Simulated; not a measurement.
**Pt: a trial structure relaxed**

Where does Pt go from the start given, Te type (C2/m, No. 12)?

Method: DFT PBE, scalar-relativistic, plane waves, PAW.

### Step 1. The structure to begin with

The structure is monoclinic, space group C2/m (No. 12). The conventional cell has a = 6.880 Å, b = 3.853 Å, c = 3.217 Å, α = 90.00°, β = 91.89°, γ = 90.00°. Pt (site symmetry m) is surrounded by 6 Pt at 2.43 to 2.64 Å. Around Pt (site symmetry 2/m) lie 6 Pt at 2.43 to 2.52 Å.

Cell or atoms stand a little off a more symmetric structure (R-3m at a tolerance of 0.3 Å), so results at this geometry aren't those of that ideal crystal.

Coordinates:

```cif
data_structure
_symmetry_space_group_name_H-M 'P 1'
_symmetry_Int_Tables_number 1
_cell_length_a 3.9428
_cell_length_b 3.9428
_cell_length_c 3.2169
_cell_angle_alpha 91.647
_cell_angle_beta 91.647
_cell_angle_gamma 58.500
_cell_volume 42.62
loop_
_atom_site_label
_atom_site_type_symbol
_atom_site_fract_x
_atom_site_fract_y
_atom_site_fract_z
_atom_site_occupancy
Pt1 Pt 0.67600 0.67600 0.67500 1
Pt2 Pt 0.32400 0.32400 0.32500 1
Pt3 Pt 0.00000 0.00000 0.00000 1
```

### Step 2. A first look at the start

input.yaml

```yaml
crystal:
  lattice:
    - [3.4400414312, -1.9265076974, 0.0]
    - [3.4400414312, 1.9265076974, 0.0]
    - [-0.105985547, 0.0, 3.2151928291]
  atoms:
    - { symbol: Pt, position: [0.676, 0.676, 0.675] }
    - { symbol: Pt, position: [0.324, 0.324, 0.325] }
    - { symbol: Pt, position: [0.0, 0.0, 0.0] }
basis:
  ecutwfc: 420
kpoints:
  mp_grid: { grid: [6, 6, 6] }
hamiltonian:
  xc: pbe
scf:
  occupations: { method: gaussian, width: 0.1 }
  lower_state_search: "off"
output:
  forces: true
  stress: true
  eigenvalues: true
```

Output (excerpt; [...] marks lines left out):

```text
[...]
SCF converged after 6 iterations
Free energy (F): -37566.465339 eV
[...]
E sigma→0 (E₀):  -37566.458130 eV
Entropy (-TS):   -0.014418 eV (-4.806 meV/atom)
Fermi energy:    24.954622 eV
[...]
--- Forces (eV/Å), atoms counted from 1 ---
  atom   1  Pt    -1.67425242    -0.00000000    -0.06363903
  atom   2  Pt     1.67425242     0.00000000     0.06363903
  atom   3  Pt     0.00000000     0.00000000     0.00000000
[...]
--- Stress (GPa, compression-positive) ---
       83.164890       0.000000       0.579424
        0.000000      67.045637       0.000000
        0.579424       0.000000      33.926734
  P = ⅓ Tr σ = 61.3791 GPa (613.791 kbar)
--- Band table (eV; the first three rows and the last of 68) ---
[...]
```

It took 4.6 s on 1 thread of an Arm CPU, shared host; peak memory 0.34 GiB.

The probe gives pressure 61.4 GPa, largest force 1.68 eV/Å, gap on this mesh none (metal). With stress or forces this large, a rough relaxation on a coarse mesh goes ahead of the careful one.

### Step 3. Coarse relaxation

input.yaml: that of step 2 with these lines changed.

```diff
@@ -22 +22,6 @@
   eigenvalues: true
+relax:
+  adjacent_minimum: "off"
+  f_tol: 0.04
+  max_steps: 70
+  cell: { stress_tol: 0.4 }
```

Output:

```text
Warning: RAYON_NUM_THREADS=1 ignored (pool sized by the plan → 1); use --threads N
Engine: dft, aarch64-unknown-linux-gnu
Pseudopotentials: kind: paw
Pseudopotential: Pt, paw, valence charge 18, recommended cutoff 420 eV (normal), Pt.paw
Functional definition: PBE
  parameter kappa = 0.804
  parameter beta = 0.06672455060314922
  exchange = pbe_x(kappa = kappa, mu = beta*pi^2/3)
  correlation = pbe_c(beta = beta)
Crystal: 3 atoms, lattice volume = 42.616 Å³
Basis set: ecut = 420 eV, 857 PW (Γ), exchange–correlation on 54×54×48 points (8 copies of the dense FFT grid, shifted against one another)
Bands: 33, of which v1, the nominal top of the filled ones, is band 27 counted from 1 (26 counted from 0)
Symmetry: 4 space group operations
Space group: C2/m (ITA 12), of the structure as read, at distance tolerance 3.5e-5 Å
k-points: 68 of 216
Non-local potential: Pt, projectors of the file, l = 0: 3, l = 1: 2, l = 2: 2, l = 3: 1
PAW form: soft (Blöchl's): semilocal exchange-correlation on the pseudo side does not see the compensation charge
PAW one-centre angular grid: Pt, 590 points (default); XC on 64 Gauss nodes
Initial density: superposition of atomic densities (neutral atoms: chi_scale 0, normalization atom), corrected by the library's trained network
Initial wavefunctions: pseudopotential atomic-orbital guess
Functional: x = pbe(κ = 0.804, μ = 0.2195149727645171), c = pbe(β = 0.06672455060314922)
SCF iter   1: F=—  HF=-37566.476077 eV  |F-HF|=—  |Δ(HF+E_count)|=         —  Δρ=1.42e-2  dr2=3.66e-2  ethr=1.77e-3  ⟨swp⟩=5.5  Hψ=8432  notcnv=0  defer=9
preconditioner: auto → Kerker (q_TF=auto, 2.838 Å⁻¹)  [metal: Δε(μ)=0.008 eV  Ē_g=9.964 eV  σ=0.100 eV  W_gap=0.04  n_scr=20 (ndim 8)  ℏωp=31.2 eV  f_vac=0.000  D(μ)=2.73/eV (n_scr^D=26)]
SCF iter   2: F=—  HF=-37566.468372 eV  |F-HF|=—  |Δ(HF+E_count)|=   7.70e-3  Δρ=7.05e-3  dr2=9.59e-3  ethr=6.77e-5  ⟨swp⟩=1.2  Hψ=2887  notcnv=0  defer=9
SCF iter   3: F=—  HF=-37566.465325 eV  |F-HF|=—  |Δ(HF+E_count)|=   3.05e-3  Δρ=8.01e-4  dr2=1.16e-4  ethr=1.78e-5  ⟨swp⟩=2.0  Hψ=3145  notcnv=0  defer=9
SCF iter   4: F=—  HF=-37566.465335 eV  |F-HF|=—  |Δ(HF+E_count)|=   1.09e-5  Δρ=1.38e-4  dr2=7.27e-6  ethr=2.14e-7  ⟨swp⟩=2.5  Hψ=3607  notcnv=0  defer=9
SCF iter   5: F=—  HF=-37566.465339 eV  |F-HF|=—  |Δ(HF+E_count)|=   3.15e-6  Δρ=3.93e-5  dr2=4.86e-7  ethr=1.35e-8  ⟨swp⟩=2.4  Hψ=3147  notcnv=0  defer=9
SCF iter   6: F=-37566.465339 eV  HF=-37566.465339 eV  |F-HF|=3.41e-9  |Δ(HF+E_count)|=   4.27e-8  Δρ=6.66e-6  dr2=9.55e-9  ethr=1.85e-10  ⟨swp⟩=7.6  Hψ=8847  notcnv=0
SCF 1 converged in 6 iterations: F = -37566.465339 eV  dr2 = 9.55e-9
relax step   1: F+E_penalty+E_count = -37566.46533863 eV  Δ(F+E_penalty+E_count) = +0.000e0 eV  max|allowed force component| = 1.674e0 eV/Å  Δτ_max = 0.0000 Å  P = +61.379 GPa  Ω = 42.616 Å³  (6 SCF iters, dr2 threshold 1.00e-7 eV, accepted)
Crystal: 3 atoms, lattice volume = 47.362 Å³
Basis set: ecut = 420 eV, 913 PW (Γ), exchange–correlation on 54×54×48 points (8 copies of the dense FFT grid, shifted against one another)
Initial density: handed on by an earlier stage of this run
Initial wavefunctions: those handed on with the density
iter 1 solved again at ethr=2.06e-5 eV; its pass at ethr=3.10e-3 eV (dr2=1.11e-2 eV) is discarded
SCF iter   1: F=—  HF=-37567.765583 eV  |F-HF|=—  |Δ(HF+E_count)|=         —  Δρ=8.63e-3  dr2=9.83e-3  ethr=2.06e-5  ⟨swp⟩=2.4  Hψ=11722  notcnv=0
preconditioner: auto → Kerker (q_TF=auto, 2.789 Å⁻¹)  [metal: Δε(μ)=0.011 eV  Ē_g=8.903 eV  σ=0.100 eV  W_gap=0.06  n_scr=20 (ndim 8)  ℏωp=29.6 eV  f_vac=0.000  D(μ)=3.58/eV (n_scr^D=44)]
SCF iter   2: F=—  HF=-37567.766692 eV  |F-HF|=—  |Δ(HF+E_count)|=   1.11e-3  Δρ=4.78e-3  dr2=3.14e-3  ethr=1.82e-5  ⟨swp⟩=1.0  Hψ=2244  notcnv=0
SCF iter   3: F=—  HF=-37567.766971 eV  |F-HF|=—  |Δ(HF+E_count)|=   2.79e-4  Δρ=4.66e-4  dr2=7.62e-5  ethr=5.81e-6  ⟨swp⟩=1.0  Hψ=2244  notcnv=0
SCF iter   4: F=—  HF=-37567.766947 eV  |F-HF|=—  |Δ(HF+E_count)|=   2.39e-5  Δρ=1.05e-4  dr2=4.57e-6  ethr=1.41e-7  ⟨swp⟩=2.5  Hψ=3941  notcnv=0
iter 5 did not close the SCF: its close was put off for the readings that it lacked (scf_convergence_deferred on its scf_iter line)
SCF iter   5: F=-37567.766947 eV  HF=-37567.766947 eV  |F-HF|=2.64e-8  |Δ(HF+E_count)|=   4.97e-9  Δρ=2.70e-5  dr2=2.15e-7  ethr=8.47e-9  ⟨swp⟩=2.4  Hψ=3155  notcnv=0
SCF iter   6: F=-37567.766947 eV  HF=-37567.766947 eV  |F-HF|=9.17e-10  |Δ(HF+E_count)|=   6.90e-8  Δρ=6.51e-6  dr2=1.78e-8  ethr=3.97e-10  ⟨swp⟩=2.1  Hψ=7041  notcnv=0
SCF 2 converged in 6 iterations: F = -37567.766947 eV  dr2 = 1.78e-8
relax step   2: F+E_penalty+E_count = -37567.76694709 eV  Δ(F+E_penalty+E_count) = -1.302e0 eV  max|allowed force component| = 5.740e-1 eV/Å  Δτ_max = 0.0247 Å  P = +17.091 GPa  Ω = 47.362 Å³  energy of the carried Pulay correction = -2.905e-3 eV  (6 SCF iters, dr2 threshold 3.00e-7 eV, accepted)
Crystal: 3 atoms, lattice volume = 48.447 Å³
Basis set: ecut = 420 eV, 947 PW (Γ), exchange–correlation on 54×54×48 points (8 copies of the dense FFT grid, shifted against one another)
iter 1 solved again at ethr=3.35e-5 eV; its pass at ethr=3.10e-3 eV (dr2=1.81e-2 eV) is discarded
SCF iter   1: F=—  HF=-37568.215079 eV  |F-HF|=—  |Δ(HF+E_count)|=         —  Δρ=1.07e-2  dr2=1.68e-2  ethr=3.35e-5  ⟨swp⟩=1.8  Hψ=11372  notcnv=0
preconditioner: auto → Kerker (q_TF=auto, 2.778 Å⁻¹)  [metal: Δε(μ)=0.024 eV  Ē_g=8.685 eV  σ=0.100 eV  W_gap=0.13  n_scr=20 (ndim 8)  ℏωp=29.2 eV  f_vac=0.000  D(μ)=3.26/eV (n_scr^D=32)]
SCF iter   2: F=—  HF=-37568.213259 eV  |F-HF|=—  |Δ(HF+E_count)|=   1.82e-3  Δρ=5.60e-3  dr2=4.60e-3  ethr=3.10e-5  ⟨swp⟩=1.0  Hψ=2244  notcnv=0
SCF iter   3: F=—  HF=-37568.212860 eV  |F-HF|=—  |Δ(HF+E_count)|=   3.99e-4  Δρ=5.65e-4  dr2=5.70e-5  ethr=8.51e-6  ⟨swp⟩=2.6  Hψ=3671  notcnv=0
SCF iter   4: F=—  HF=-37568.212876 eV  |F-HF|=—  |Δ(HF+E_count)|=   1.65e-5  Δρ=8.51e-5  dr2=2.26e-6  ethr=1.05e-7  ⟨swp⟩=2.6  Hψ=3937  notcnv=0
iter 5 did not close the SCF: its close was put off for the readings that it lacked (scf_convergence_deferred on its scf_iter line)
SCF iter   5: F=-37568.212877 eV  HF=-37568.212877 eV  |F-HF|=2.81e-8  |Δ(HF+E_count)|=   3.82e-7  Δρ=2.00e-5  dr2=1.49e-7  ethr=4.18e-9  ⟨swp⟩=2.0  Hψ=3487  notcnv=0
SCF iter   6: F=-37568.212877 eV  HF=-37568.212877 eV  |F-HF|=1.53e-10  |Δ(HF+E_count)|=   2.11e-9  Δρ=4.31e-6  dr2=6.94e-9  ethr=2.75e-10  ⟨swp⟩=2.0  Hψ=6728  notcnv=0
SCF 3 converged in 6 iterations: F = -37568.212877 eV  dr2 = 6.94e-9
relax step   3: F+E_penalty+E_count = -37568.21287688 eV  Δ(F+E_penalty+E_count) = -4.459e-1 eV  max|allowed force component| = 2.751e-1 eV/Å  Δτ_max = 0.0159 Å  P = +4.412 GPa  Ω = 48.447 Å³  energy of the carried Pulay correction = -3.527e-3 eV  (6 SCF iters, dr2 threshold 3.00e-7 eV, accepted)
[... from here on, the SCF cycles and remarks between the steps are left out ...]
relax step   4: F+E_penalty+E_count = -37568.54637369 eV  Δ(F+E_penalty+E_count) = -3.335e-1 eV  max|allowed force component| = 1.043e-1 eV/Å  Δτ_max = 0.0128 Å  P = -0.344 GPa  Ω = 48.244 Å³  energy of the carried Pulay correction = -3.412e-3 eV  (6 SCF iters, dr2 threshold 3.00e-7 eV, accepted)
relax step   5: F+E_penalty+E_count = -37568.78839712 eV  Δ(F+E_penalty+E_count) = -2.420e-1 eV  max|allowed force component| = 7.179e-2 eV/Å  Δτ_max = 0.0095 Å  P = -0.382 GPa  Ω = 47.400 Å³  energy of the carried Pulay correction = -2.928e-3 eV  (6 SCF iters, dr2 threshold 3.00e-7 eV, accepted)
relax step   6: F+E_penalty+E_count = -37568.83594254 eV  Δ(F+E_penalty+E_count) = -4.755e-2 eV  max|allowed force component| = 1.154e-1 eV/Å  Δτ_max = 0.0114 Å  P = +3.091 GPa  Ω = 46.365 Å³  energy of the carried Pulay correction = -2.320e-3 eV  (6 SCF iters, dr2 threshold 3.00e-7 eV, accepted)
relax step   7: F+E_penalty+E_count = -37568.89308604 eV  Δ(F+E_penalty+E_count) = -5.714e-2 eV  max|allowed force component| = 1.423e-2 eV/Å  Δτ_max = 0.0198 Å  P = -0.660 GPa  Ω = 46.643 Å³  energy of the carried Pulay correction = -2.485e-3 eV  (6 SCF iters, dr2 threshold 3.00e-7 eV, accepted)
relax step   8: F+E_penalty+E_count = -37568.89533313 eV  Δ(F+E_penalty+E_count) = -2.247e-3 eV  max|allowed force component| = 1.053e-2 eV/Å  Δτ_max = 0.0038 Å  P = -0.003 GPa  Ω = 46.401 Å³  energy of the carried Pulay correction = -2.342e-3 eV  (6 SCF iters, dr2 threshold 3.00e-7 eV, accepted)
relax step   9: F+E_penalty+E_count = -37568.89549042 eV  Δ(F+E_penalty+E_count) = -1.573e-4 eV  max|allowed force component| = 6.379e-3 eV/Å  Δτ_max = 0.0046 Å  P = +0.216 GPa  Ω = 46.467 Å³  energy of the carried Pulay correction = -2.381e-3 eV  (6 SCF iters, dr2 threshold 3.00e-7 eV, accepted)
relax step  10: F+E_penalty+E_count = -37568.89575631 eV  Δ(F+E_penalty+E_count) = -2.659e-4 eV  max|allowed force component| = 1.388e-3 eV/Å  Δτ_max = 0.0014 Å  P = -0.086 GPa  Ω = 46.472 Å³  energy of the carried Pulay correction = -2.384e-3 eV  (6 SCF iters, dr2 threshold 3.00e-7 eV, accepted)
relax step  11: F+E_penalty+E_count = -37568.99179840 eV  Δ(F+E_penalty+E_count) = -9.604e-2 eV  max|allowed force component| = 1.394e-3 eV/Å  Δτ_max = 0.0000 Å  P = +3.279 GPa  Ω = 46.472 Å³  stress off target by 8.65e0 GPa  SCF on the basis re-selected at this cell (its energy is not comparable with the rows above)  (6 SCF iters)
relax step  12: F+E_penalty+E_count = -37569.07013306 eV  Δ(F+E_penalty+E_count) = -7.833e-2 eV  max|allowed force component| = 1.509e-3 eV/Å  Δτ_max = 0.0001 Å  P = +2.050 GPa  Ω = 46.534 Å³  energy of the carried Pulay correction = -9.291e-5 eV  (6 SCF iters, dr2 threshold 3.00e-7 eV, accepted)
relax step  13: F+E_penalty+E_count = -37569.10351445 eV  Δ(F+E_penalty+E_count) = -3.338e-2 eV  max|allowed force component| = 1.129e-2 eV/Å  Δτ_max = 0.0013 Å  P = +1.815 GPa  Ω = 46.498 Å³  energy of the carried Pulay correction = -1.376e-4 eV  (6 SCF iters, dr2 threshold 3.00e-7 eV, accepted)
relax step  14: F+E_penalty+E_count = -37569.10483094 eV  Δ(F+E_penalty+E_count) = -1.316e-3 eV  max|allowed force component| = 5.568e-4 eV/Å  Δτ_max = 0.0010 Å  P = -0.649 GPa  Ω = 46.953 Å³  energy of the carried Pulay correction = -3.607e-4 eV  (6 SCF iters, dr2 threshold 3.00e-7 eV, accepted)
relax step  15: F+E_penalty+E_count = -37569.10556821 eV  Δ(F+E_penalty+E_count) = -7.373e-4 eV  max|allowed force component| = 2.912e-4 eV/Å  Δτ_max = 0.0001 Å  P = -0.228 GPa  Ω = 46.870 Å³  energy of the carried Pulay correction = -3.200e-4 eV  (6 SCF iters, dr2 threshold 3.00e-7 eV, accepted)
Basis set: ecut = 420 eV, 929 PW (Γ), exchange–correlation on 72×72×40 points (8 copies of the dense FFT grid, shifted against one another)
iter 1 solved again at ethr=1.40e-8 eV; its pass at ethr=3.10e-3 eV (dr2=7.57e-6 eV) is discarded
SCF iter   1: F=—  HF=-37569.106155 eV  |F-HF|=—  |Δ(HF+E_count)|=         —  Δρ=3.94e-4  dr2=4.21e-6  ethr=1.40e-8  ⟨swp⟩=3.6  Hψ=14058  notcnv=0
preconditioner: auto → Kerker (q_TF=auto, 2.793 Å⁻¹)  [metal: Δε(μ)=0.008 eV  Ē_g=9.029 eV  σ=0.100 eV  W_gap=0.05  n_scr=18 (ndim 8)  ℏωp=29.7 eV  f_vac=0.000  D(μ)=5.83/eV (n_scr^D=78)]
SCF iter   2: F=—  HF=-37569.106245 eV  |F-HF|=—  |Δ(HF+E_count)|=   8.99e-5  Δρ=2.01e-4  dr2=1.06e-6  ethr=7.80e-9  ⟨swp⟩=1.0  Hψ=2244  notcnv=0
SCF iter   3: F=—  HF=-37569.106277 eV  |F-HF|=—  |Δ(HF+E_count)|=   3.18e-5  Δρ=1.08e-5  dr2=1.09e-8  ethr=1.97e-9  ⟨swp⟩=2.3  Hψ=3453  notcnv=0
iter 4 did not close the SCF: its close was put off for the readings that it lacked (scf_convergence_deferred on its scf_iter line)
SCF iter   4: F=-37569.106277 eV  HF=-37569.106277 eV  |F-HF|=2.69e-10  |Δ(HF+E_count)|=   3.78e-8  Δρ=8.53e-7  dr2=6.38e-11  ethr=2.03e-11  ⟨swp⟩=2.5  Hψ=3927  notcnv=0
iter 5 did not close the SCF: its close was put off for the readings that it lacked (scf_convergence_deferred on its scf_iter line)
SCF iter   5: F=-37569.106277 eV  HF=-37569.106277 eV  |F-HF|=7.28e-12  |Δ(HF+E_count)|=  2.84e-10  Δρ=1.44e-7  dr2=3.48e-12  ethr=1.00e-12  ⟨swp⟩=1.0  Hψ=2244  notcnv=0
SCF iter   6: F=-37569.106277 eV  HF=-37569.106277 eV  |F-HF|=7.28e-12  |Δ(HF+E_count)|=  7.28e-12  Δρ=3.37e-8  dr2=2.24e-13  ethr=1.00e-12  ⟨swp⟩=1.1  Hψ=4794  notcnv=0
SCF 16 converged in 6 iterations: F = -37569.106277 eV  dr2 = 2.24e-13
relax step  16: F+E_penalty+E_count = -37569.10627697 eV  Δ(F+E_penalty+E_count) = -7.088e-4 eV  max|allowed force component| = 2.910e-4 eV/Å  Δτ_max = 0.0000 Å  P = -0.175 GPa  Ω = 46.870 Å³  stress off target by 3.08e-1 GPa  SCF on the basis re-selected at this cell (its energy is not comparable with the rows above)  (6 SCF iters)
basis re-selected at this cell: Δ(F+E_penalty+E_count) = -7.088e-4 eV, ΔP = +0.053 GPa vs the last step (what re-selecting the basis moved, of the pressure what is left beyond the Pulay correction that the steps carried, after the strain that the cell walked since its last selection, with what the two solves' SCF thresholds leave and, on support functions, any second-order correction that the steps lacked; it is no measure of the basis error at this ecutwfc). The dense FFT grid was sized anew with the basis: this SCF ran on 36×36×20 points, the steps before it on 32×32×20, so part of this shift can come from that change (see relax.cell in the input reference). This SCF's stress stands 3.08e-1 GPa from its target on what of the cell is left free (relax.cell.stress_tol is 4.00e-1 GPa) and its largest allowed force component is 2.91e-4 eV/Å (relax.f_tol is 4.00e-2 eV/Å): within both
SCF converged after 6 iterations
Free energy (F): -37569.106277 eV
Harris-Foulkes:  -37569.106277 eV  (|F-HF|=7.28e-12)
Internal energy: -37569.077120 eV  (E = F + TS)
E sigma→0 (E₀):  -37569.091699 eV
Entropy (-TS):   -0.029157 eV (-9.719 meV/atom)
Fermi energy:    22.317498 eV
--- Per-component energies (eV) ---
  E_band       = -434.790008
  E_kinetic    = 1910.895008
  E_local      = -4522.498371  (includes V_loc(G=0)·N_el)
  E_nonlocal   = 599.229291
  E_hartree    = 1675.100451
  E_xc         = -784.846006
  E_vxc        = -907.866560  (∫ρ·V_xc dr)
  E_paw        = -28361.602750  (= ΣΔE_a)
  E_vpaw       = -864.750888  (= ΣTr[D̂ρ^β])
  E_aug_tail   = 0.000605  (compensation charges beyond the density's cutoff)
  E_ewald      = -8085.355348
  E_smearing   = -0.029157  (= −TS)
  E_closure    = 0.000000  (closes the sum)
  Σ components = -37569.106277   (vs F -37569.106277, Δ=0.00e0)
--- Forces (eV/Å), atoms counted from 1 ---
  atom   1  Pt     0.00003134    -0.00000000    -0.00029104
  atom   2  Pt    -0.00003134     0.00000000     0.00029104
  atom   3  Pt     0.00000000     0.00000000     0.00000000
  max |Σ_I F_I| component: 5.05e-29 eV/Å
--- Stress (GPa, compression-positive) ---
        0.033690       0.000000      -0.055299
        0.000000      -0.307921       0.000000
       -0.055299       0.000000      -0.251458
  P = ⅓ Tr σ = -0.1752 GPa (-1.752 kbar)
--- Band table (eV; the first three rows and the last of 68) ---
  k-point 0: bands = ["-76.0689", "-76.0348", "-76.0348", "-30.3680", "-30.3680", "-30.3511", "-30.3511", "-30.1869", "-30.1869", "-30.0885", "-30.0866", "-30.0732", "12.4820", "16.7157", "16.7157", "17.6972", "17.6972", "18.6688", "18.7042", "18.8024", "18.8024", "18.8124", "20.5937", "20.5937", "20.7062", "20.8261", "21.7326", "21.7326", "26.5051", "26.5051", "30.7594", "30.7595", "31.6190"]
  k-point 1: bands = ["-76.0634", "-76.0346", "-76.0328", "-30.3779", "-30.3760", "-30.3361", "-30.3211", "-30.2315", "-30.2083", "-30.1590", "-30.1112", "-30.0848", "13.2716", "16.9586", "17.2746", "17.5796", "17.6835", "17.8380", "18.3618", "18.4296", "19.0520", "19.0640", "20.3729", "20.5546", "20.6660", "20.8740", "22.0307", "22.5407", "26.2802", "28.2628", "30.0112", "31.3369", "31.3419"]
  k-point 2: bands = ["-76.0505", "-76.0324", "-76.0323", "-30.4366", "-30.3890", "-30.3343", "-30.3100", "-30.2680", "-30.2387", "-30.2248", "-30.1735", "-30.1181", "15.2241", "16.1284", "16.4930", "17.0125", "17.5994", "17.6137", "18.3040", "18.9565", "19.9929", "20.2487", "20.3325", "20.5875", "21.7081", "21.8719", "22.5287", "22.5459", "25.8017", "27.9585", "30.6341", "30.8917", "31.3898"]
  k-point 67: bands = ["-76.0380", "-76.0380", "-76.0315", "-30.4750", "-30.4094", "-30.4094", "-30.2592", "-30.2592", "-30.2424", "-30.2411", "-30.1695", "-30.1695", "15.6076", "16.0420", "16.9034", "16.9036", "17.2672", "17.2673", "18.2500", "18.2502", "20.8189", "20.8189", "21.3236", "21.3238", "22.3067", "22.7269", "22.8298", "24.1854", "24.3594", "24.3596", "30.8661", "32.7283", "32.7286"]
--- Relaxed structure (14 steps of the walk, 14 accepted, 2 SCFs on fresh bases) ---
  F+E_penalty+E_count = -37569.10627697 eV   max|allowed force component| = 2.910e-4 eV/Å   (the final SCF, on the basis selected at the relaxed cell)
  cell:  # Å, volume = 46.8699 Å³
    - [4.410926795062682, -1.995401776824364, -0.4738770124973968]
    - [4.410926795062682, 1.995401776824364, -0.47387701249739667]
    - [-0.5788013026674724, 1.0889578670115607e-16, 2.7247698046904563]
  atoms:
    - { symbol: Pt, position: [0.6666669216349781, 0.6666669216349781, 0.6666823029193923] }
    - { symbol: Pt, position: [0.3333330783650222, 0.3333330783650222, 0.3333176970806075] }
    - { symbol: Pt, position: [4.202283389776082e-20, 4.202283389776076e-20, -1.6250033905767303e-34] }
```

Wall time 87 s (1 thread of an Arm CPU, shared host); peak memory 0.37 GiB.

Relaxation path:

```
step  energy from step 1 (eV/cell)  largest force component (eV/Å)  pressure (GPa)  volume (Å³)
   1                        0.0000                          1.6743           61.38        42.62
   2                       -1.3016                          0.5740           17.09        47.36
   3                       -1.7475                          0.2751            4.41        48.45
   4                       -2.0810                          0.1043           -0.34        48.24
   5                       -2.3231                          0.0718           -0.38        47.40
   6                       -2.3706                          0.1154            3.09        46.36
   7                       -2.4277                          0.0142           -0.66        46.64
   8                       -2.4300                          0.0105            0.00        46.40
   9                       -2.4302                          0.0064            0.22        46.47
  10                       -2.4304                          0.0014           -0.09        46.47
  11                       -2.5265                          0.0014            3.28        46.47
  12                       -2.6048                          0.0015            2.05        46.53
  13                       -2.6382                          0.0113            1.82        46.50
  14                       -2.6395                          0.0006           -0.65        46.95
  15                       -2.6402                          0.0003           -0.23        46.87
  16                       -2.6409                          0.0003           -0.18        46.87
```

Step 1 is the start. Steps 11, 16 each repeat the geometry before them on a plane-wave basis chosen anew, so the energy can jump there without any move.

Lengths and angles in the start's conventional setting:

|  | before | after | change |
| --- | --- | --- | --- |
| a (Å) | 6.880 | 8.873 | +29.0 % |
| b (Å) | 3.853 | 3.991 | +3.6 % |
| c (Å) | 3.217 | 2.786 | -13.4 % |
| β (°) | 91.89 | 108.12 | +17.7 % |
| volume (Å³/atom) | 14.21 | 15.62 | +10.0 % |
| shortest distance (Å) | 2.431 | 2.786 | +14.6 % |
| space group (0.01 Å) | C2/m | Immm | changed |

The run keeps the 4 symmetry operations of the start, so it could not have lowered the symmetry.

(Part 1 of 2 ends here.)
